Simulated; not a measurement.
# Alloy of ZnS and ZnSe (6 of 32 S sites exchanged), 64 atoms

Wanted: the relaxed alloy cell and its gap (PBEsol and r²SCAN).

Program: an electronic-structure code, PAW, plane waves. These are calculated values, not measurements.

## 1. The system as built

64 atoms (32 Zn, 26 S, 6 Se); a = 10.818 Å, b = 10.818 Å, c = 10.818 Å, α = 90.00°, β = 90.00°, γ = 90.00°. All atoms were shaken off their sites by about 0.02 Å along each axis.

Plan of the steps: (2) PBEsol cell relaxation at the single k point (¼, ¼, ¼), on 1 × NVIDIA GB300 Max-Q with 8 threads of Arm Neoverse-V2; (3) r²SCAN single point at the single k point (¼, ¼, ¼), on 1 × NVIDIA GB300 Max-Q with 8 threads of Arm Neoverse-V2.

## 2. PBEsol relaxation of the cell and the positions

The input, in.yaml:

```yaml
crystal:
  lattice:
    - [10.817836, 0.000000, 0.000000]
    - [0.000000, 10.817836, 0.000000]
    - [0.000000, 0.000000, 10.817836]
  atoms:
    - { symbol: Zn, position: [0.002036, 0.000904, 0.001155] }
    - { symbol: Zn, position: [0.003294, 0.998279, 0.501429] }
    - { symbol: Zn, position: [0.000777, 0.496792, 0.003801] }
    - { symbol: Zn, position: [0.998703, 0.499674, 0.500805] }
    - { symbol: Zn, position: [0.500087, 0.998753, 0.000602] }
    - { symbol: Zn, position: [0.499567, 0.999990, 0.500735] }
    - { symbol: Zn, position: [0.500121, 0.498600, 0.002332] }
    - { symbol: Zn, position: [0.499733, 0.501484, 0.495712] }
    - { symbol: Zn, position: [0.251425, 0.249853, 0.998432] }
    - { symbol: Zn, position: [0.250508, 0.249376, 0.499228] }
    - { symbol: Zn, position: [0.252183, 0.750620, 0.001696] }
    - { symbol: Zn, position: [0.247913, 0.752021, 0.501185] }
    - { symbol: Zn, position: [0.750178, 0.250646, 0.999948] }
    - { symbol: Zn, position: [0.752314, 0.248958, 0.500323] }
    - { symbol: Zn, position: [0.749991, 0.749218, 0.999860] }
    - { symbol: Zn, position: [0.747680, 0.751249, 0.502613] }
    - { symbol: Zn, position: [0.249004, 0.999771, 0.245284] }
    - { symbol: Zn, position: [0.247907, 0.997751, 0.748726] }
    - { symbol: Zn, position: [0.251126, 0.500978, 0.251259] }
    - { symbol: Zn, position: [0.246519, 0.499270, 0.752521] }
    - { symbol: Zn, position: [0.748146, 0.000702, 0.248578] }
    - { symbol: Zn, position: [0.749319, 0.002467, 0.748584] }
    - { symbol: Zn, position: [0.752272, 0.498216, 0.250062] }
    - { symbol: Zn, position: [0.750907, 0.502508, 0.748061] }
    - { symbol: Zn, position: [0.999242, 0.253449, 0.250123] }
    - { symbol: Zn, position: [0.000592, 0.250106, 0.748506] }
    - { symbol: Zn, position: [0.999840, 0.749715, 0.247689] }
    - { symbol: Zn, position: [0.999382, 0.750667, 0.749443] }
    - { symbol: Zn, position: [0.500362, 0.250251, 0.248329] }
    - { symbol: Zn, position: [0.502430, 0.251259, 0.751477] }
    - { symbol: Zn, position: [0.499918, 0.749688, 0.252435] }
    - { symbol: Zn, position: [0.500812, 0.750905, 0.748941] }
    - { symbol: S, position: [0.125074, 0.126169, 0.125920] }
    - { symbol: S, position: [0.124024, 0.125254, 0.624690] }
    - { symbol: S, position: [0.126854, 0.625655, 0.123767] }
    - { symbol: S, position: [0.125936, 0.626252, 0.627197] }
    - { symbol: S, position: [0.624168, 0.122760, 0.626275] }
    - { symbol: S, position: [0.376580, 0.376144, 0.625494] }
    - { symbol: S, position: [0.373570, 0.876794, 0.127074] }
    - { symbol: S, position: [0.374793, 0.876983, 0.622213] }
    - { symbol: S, position: [0.873449, 0.376983, 0.126084] }
    - { symbol: S, position: [0.874927, 0.378397, 0.624071] }
    - { symbol: S, position: [0.878250, 0.876233, 0.125904] }
    - { symbol: S, position: [0.873924, 0.876764, 0.624667] }
    - { symbol: S, position: [0.374432, 0.124288, 0.876212] }
    - { symbol: S, position: [0.374312, 0.620977, 0.379227] }
    - { symbol: S, position: [0.378484, 0.626162, 0.877542] }
    - { symbol: S, position: [0.874275, 0.124054, 0.372822] }
    - { symbol: S, position: [0.871892, 0.124244, 0.873590] }
    - { symbol: S, position: [0.875428, 0.621447, 0.375663] }
    - { symbol: S, position: [0.876095, 0.625565, 0.871917] }
    - { symbol: S, position: [0.125103, 0.374405, 0.377379] }
    - { symbol: S, position: [0.122306, 0.376139, 0.873295] }
    - { symbol: S, position: [0.127318, 0.875530, 0.870435] }
    - { symbol: S, position: [0.628333, 0.374990, 0.374765] }
    - { symbol: S, position: [0.624125, 0.378683, 0.875525] }
    - { symbol: S, position: [0.623380, 0.874741, 0.372378] }
    - { symbol: S, position: [0.627253, 0.873743, 0.873308] }
    - { symbol: Se, position: [0.624833, 0.125953, 0.122118] }
    - { symbol: Se, position: [0.626021, 0.622857, 0.125069] }
    - { symbol: Se, position: [0.623344, 0.624947, 0.624440] }
    - { symbol: Se, position: [0.376018, 0.375429, 0.124854] }
    - { symbol: Se, position: [0.375385, 0.126551, 0.375355] }
    - { symbol: Se, position: [0.123909, 0.879568, 0.376906] }
  symmetry: { detect: false }
kpoints:
  mp_grid: { grid: [1, 1, 1], shift: [0.25, 0.25, 0.25] }
hamiltonian:
  xc: pbesol
scf:
  occupations: { method: fermi_dirac, width: 0.01 }
relax:
  f_tol: 0.03
  max_steps: 80
  escape_saddle: false
  adjacent_minimum: "off"
  cell: { fix: [shape] }
output:
  forces: true
  eigenvalues: true
  populations: true
```

Command:

```sh
> dft run in.yaml --threads 8 --pin off --max-ram 118750MiB --runs-dir r --events-out ev --progress --plain --backend cuda --devices 0,
```

The log of this run was not kept. Its report gave:

```tsv
item	value
plane waves	24837
k points	1
bands	382
electrons	636
SCF iterations of the last step	6
free energy (eV)	-160591.8743
E at zero smearing (eV)	-160591.8743
Fermi energy (eV)	7.564
largest force (eV/Å)	0.015 on atom 63
pressure (GPa)	0.00
```

It took 8.2 s on 1 × NVIDIA GB300 Max-Q with 8 threads of Arm Neoverse-V2, shared host; peak host memory 2 GiB.

Step by step (solves on a freshly chosen basis count as rows, and their energies jump a little):

```tsv
accepted step	energy change (eV)	largest force component (eV/Å)	SCF cycles	pressure (GPa)
1	0.000	1.002	9	0.28
2	-0.808	0.397	7	-0.08
3	-0.991	0.044	7	-0.03
4	-0.994	0.014	6	0.00
5	-0.993	0.014	6	0.00
```

Largest shifts, less the median shift:

```tsv
atom	shift (Å)	dx	dy	dz
Zn7	0.141	0.004	0.029	-0.138
Zn10	0.115	-0.073	0.060	0.066
Zn2	0.115	-0.073	0.079	0.040
Zn21	0.113	0.082	-0.051	0.060
Zn16	0.112	0.088	0.025	-0.065
Zn15	0.102	0.052	0.064	-0.059
Zn12	0.100	0.061	-0.059	0.053
Zn19	0.100	-0.080	0.049	0.032
```

|  | before | after | change |
| --- | --- | --- | --- |
| a (Å) | 10.818 | 10.816 | -0.02 % |
| b (Å) | 10.818 | 10.816 | -0.02 % |
| c (Å) | 10.818 | 10.816 | -0.02 % |
| volume (Å³/atom) | 19.781 | 19.768 | -0.06 % |

Bonds in the relaxed cell, counted within a distance cut:

```tsv
pair	count	mean (Å)	spread (Å)	least	most
S–Zn	104	2.325	0.007	2.297	2.340
Se–Zn	24	2.418	0.005	2.406	2.428
```

Top filled level 6.127 eV, lowest empty level 9.000 eV: 2.87 eV apart at the single k point (¼, ¼, ¼).

## 3. r²SCAN on the final geometry

The input, in.yaml:

```yaml
crystal:
  lattice:
    - [10.815511, 0.000000, 0.000000]
    - [0.000000, 10.815511, 0.000000]
    - [0.000000, 0.000000, 10.815511]
  atoms:
    - { symbol: Zn, position: [0.999720, 0.000156, 0.998571] }
    - { symbol: Zn, position: [0.996707, 0.005537, 0.505244] }
    - { symbol: Zn, position: [0.001390, 0.500225, 0.999689] }
    - { symbol: Zn, position: [0.999784, 0.501022, 0.501815] }
    - { symbol: Zn, position: [0.495797, 0.996713, 0.995154] }
    - { symbol: Zn, position: [0.505209, 0.995622, 0.506294] }
    - { symbol: Zn, position: [0.500698, 0.501214, 0.989709] }
    - { symbol: Zn, position: [0.495895, 0.495820, 0.496984] }
    - { symbol: Zn, position: [0.244994, 0.245819, 0.994242] }
    - { symbol: Zn, position: [0.243939, 0.254883, 0.505403] }
    - { symbol: Zn, position: [0.248172, 0.749612, 0.999464] }
    - { symbol: Zn, position: [0.253766, 0.746505, 0.506193] }
    - { symbol: Zn, position: [0.756163, 0.254470, 0.995354] }
    - { symbol: Zn, position: [0.750840, 0.249737, 0.502169] }
    - { symbol: Zn, position: [0.754951, 0.755101, 0.994494] }
    - { symbol: Zn, position: [0.755972, 0.753486, 0.496738] }
    - { symbol: Zn, position: [0.249172, 0.001080, 0.240496] }
    - { symbol: Zn, position: [0.248336, 0.000278, 0.749318] }
    - { symbol: Zn, position: [0.243861, 0.505494, 0.254309] }
    - { symbol: Zn, position: [0.249210, 0.500212, 0.750550] }
    - { symbol: Zn, position: [0.755878, 0.995940, 0.254214] }
    - { symbol: Zn, position: [0.750587, 0.001363, 0.750542] }
    - { symbol: Zn, position: [0.755299, 0.495859, 0.253891] }
    - { symbol: Zn, position: [0.756126, 0.496890, 0.753052] }
    - { symbol: Zn, position: [0.000692, 0.249899, 0.250431] }
    - { symbol: Zn, position: [0.999955, 0.250822, 0.750464] }
    - { symbol: Zn, position: [0.995853, 0.745477, 0.244834] }
    - { symbol: Zn, position: [0.001203, 0.750802, 0.749445] }
    - { symbol: Zn, position: [0.505543, 0.254977, 0.254181] }
    - { symbol: Zn, position: [0.499970, 0.249470, 0.749262] }
    - { symbol: Zn, position: [0.495766, 0.754760, 0.254537] }
    - { symbol: Zn, position: [0.496571, 0.754197, 0.754627] }
    - { symbol: S, position: [0.121719, 0.125548, 0.121818] }
    - { symbol: S, position: [0.123408, 0.126343, 0.627794] }
    - { symbol: S, position: [0.123556, 0.625132, 0.122933] }
    - { symbol: S, position: [0.124462, 0.623928, 0.626520] }
    - { symbol: S, position: [0.626432, 0.125266, 0.626498] }
    - { symbol: S, position: [0.373468, 0.375089, 0.626703] }
    - { symbol: S, position: [0.373517, 0.873492, 0.121851] }
    - { symbol: S, position: [0.374336, 0.875392, 0.627751] }
    - { symbol: S, position: [0.878143, 0.375063, 0.124502] }
    - { symbol: S, position: [0.876684, 0.373852, 0.624899] }
    - { symbol: S, position: [0.876594, 0.875291, 0.123010] }
    - { symbol: S, position: [0.875332, 0.876321, 0.626697] }
    - { symbol: S, position: [0.373489, 0.124062, 0.871733] }
    - { symbol: S, position: [0.373502, 0.625042, 0.376435] }
    - { symbol: S, position: [0.371714, 0.626470, 0.873142] }
    - { symbol: S, position: [0.875257, 0.126630, 0.376251] }
    - { symbol: S, position: [0.876609, 0.125002, 0.873103] }
    - { symbol: S, position: [0.876758, 0.623834, 0.375211] }
    - { symbol: S, position: [0.878162, 0.625221, 0.874357] }
    - { symbol: S, position: [0.121903, 0.376325, 0.376333] }
    - { symbol: S, position: [0.123477, 0.375382, 0.873243] }
    - { symbol: S, position: [0.124561, 0.875192, 0.874412] }
    - { symbol: S, position: [0.628511, 0.375585, 0.378505] }
    - { symbol: S, position: [0.626647, 0.373602, 0.871487] }
    - { symbol: S, position: [0.626540, 0.874946, 0.376372] }
    - { symbol: S, position: [0.625570, 0.876644, 0.873200] }
    - { symbol: Se, position: [0.627983, 0.123589, 0.122851] }
    - { symbol: Se, position: [0.626582, 0.626487, 0.124746] }
    - { symbol: Se, position: [0.625352, 0.625190, 0.625174] }
    - { symbol: Se, position: [0.372005, 0.376628, 0.123182] }
    - { symbol: Se, position: [0.374260, 0.124720, 0.378219] }
    - { symbol: Se, position: [0.123529, 0.874070, 0.375425] }
  symmetry: { detect: false }
kpoints:
  mp_grid: { grid: [1, 1, 1], shift: [0.25, 0.25, 0.25] }
hamiltonian:
  xc: r2scan
scf:
  occupations: { method: fermi_dirac, width: 0.01 }
output:
  forces: true
  eigenvalues: true
  populations: true
  eigenstates: { kpoints: [[0.25, 0.25, 0.25]], e_range: [-6.0, 6.0], localisation: true }
```

Command:

```sh
> dft run in.yaml --threads 8 --pin off --max-ram 118750MiB --runs-dir r --events-out ev --progress --plain --backend cuda --devices 0,
```

The log of this run was not kept. Its report gave:

```tsv
item	value
plane waves	31967
k points	1
bands	382
electrons	636
SCF iterations	10
free energy (eV)	-162902.2876
E at zero smearing (eV)	-162902.2876
Fermi energy (eV)	7.710
largest force (eV/Å)	0.020 on atom 17
```

Run time: 6.1 s. Hardware: 1 × NVIDIA GB300 Max-Q with 8 threads of Arm Neoverse-V2, shared host; peak host memory 3.7 GiB.

Spacing of the frontier levels at the single k point (¼, ¼, ¼): 3.51 eV (5.952 to 9.466 eV).

Frontier states and how far they spread:

```tsv
level (eV)	spin	filling	atoms sharing it	main element	its share	largest atom
-0.44	both	2.00	41.0	S	0.54	–
-0.39	both	2.00	38.7	S	0.48	–
-0.38	both	2.00	38.5	S	0.49	–
-0.02	both	2.00	43.7	S	0.53	–
0.00	both	2.00	38.6	S	0.49	–
3.51	both	0.00	61.4	Zn	0.55	–
3.90	both	0.00	60.6	Zn	0.56	–
4.06	both	0.00	61.0	Zn	0.60	–
```

Forces by r²SCAN reach 0.02 eV/Å at most on these atoms (on Zn17).

## 4. Outcome

| level | time | top filled to lowest empty (eV) |
| --- | --- | --- |
| PBEsol, relaxation | 8.2 s (GPU) | 2.87 |
| r²SCAN | 6.1 s (GPU) | 3.51 |

| quantity | value |
| --- | --- |
| relaxation | 5 recorded steps, 0.99 eV gained |
| largest shift | 0.14 Å (Zn7) |
| relaxed cell | a = 10.816 Å, b = 10.816 Å, c = 10.816 Å, α = 90.00°, β = 90.00°, γ = 90.00° |
| mean bonds | S–Zn 2.325, Se–Zn 2.418 Å |

**In words.** The relaxation lowers the energy by 0.99 eV; the largest shift is 0.14 Å (Zn7), while the volume changes by -0.1 %. The mean lengths of the listed bonds run from S–Zn 2.32 Å to Se–Zn 2.42 Å. Spin–orbit coupling is left out, which matters for the band edges of the heavier elements here. With one k point the spacing samples only the states that fold onto it, so it can exceed the gap over the zone.
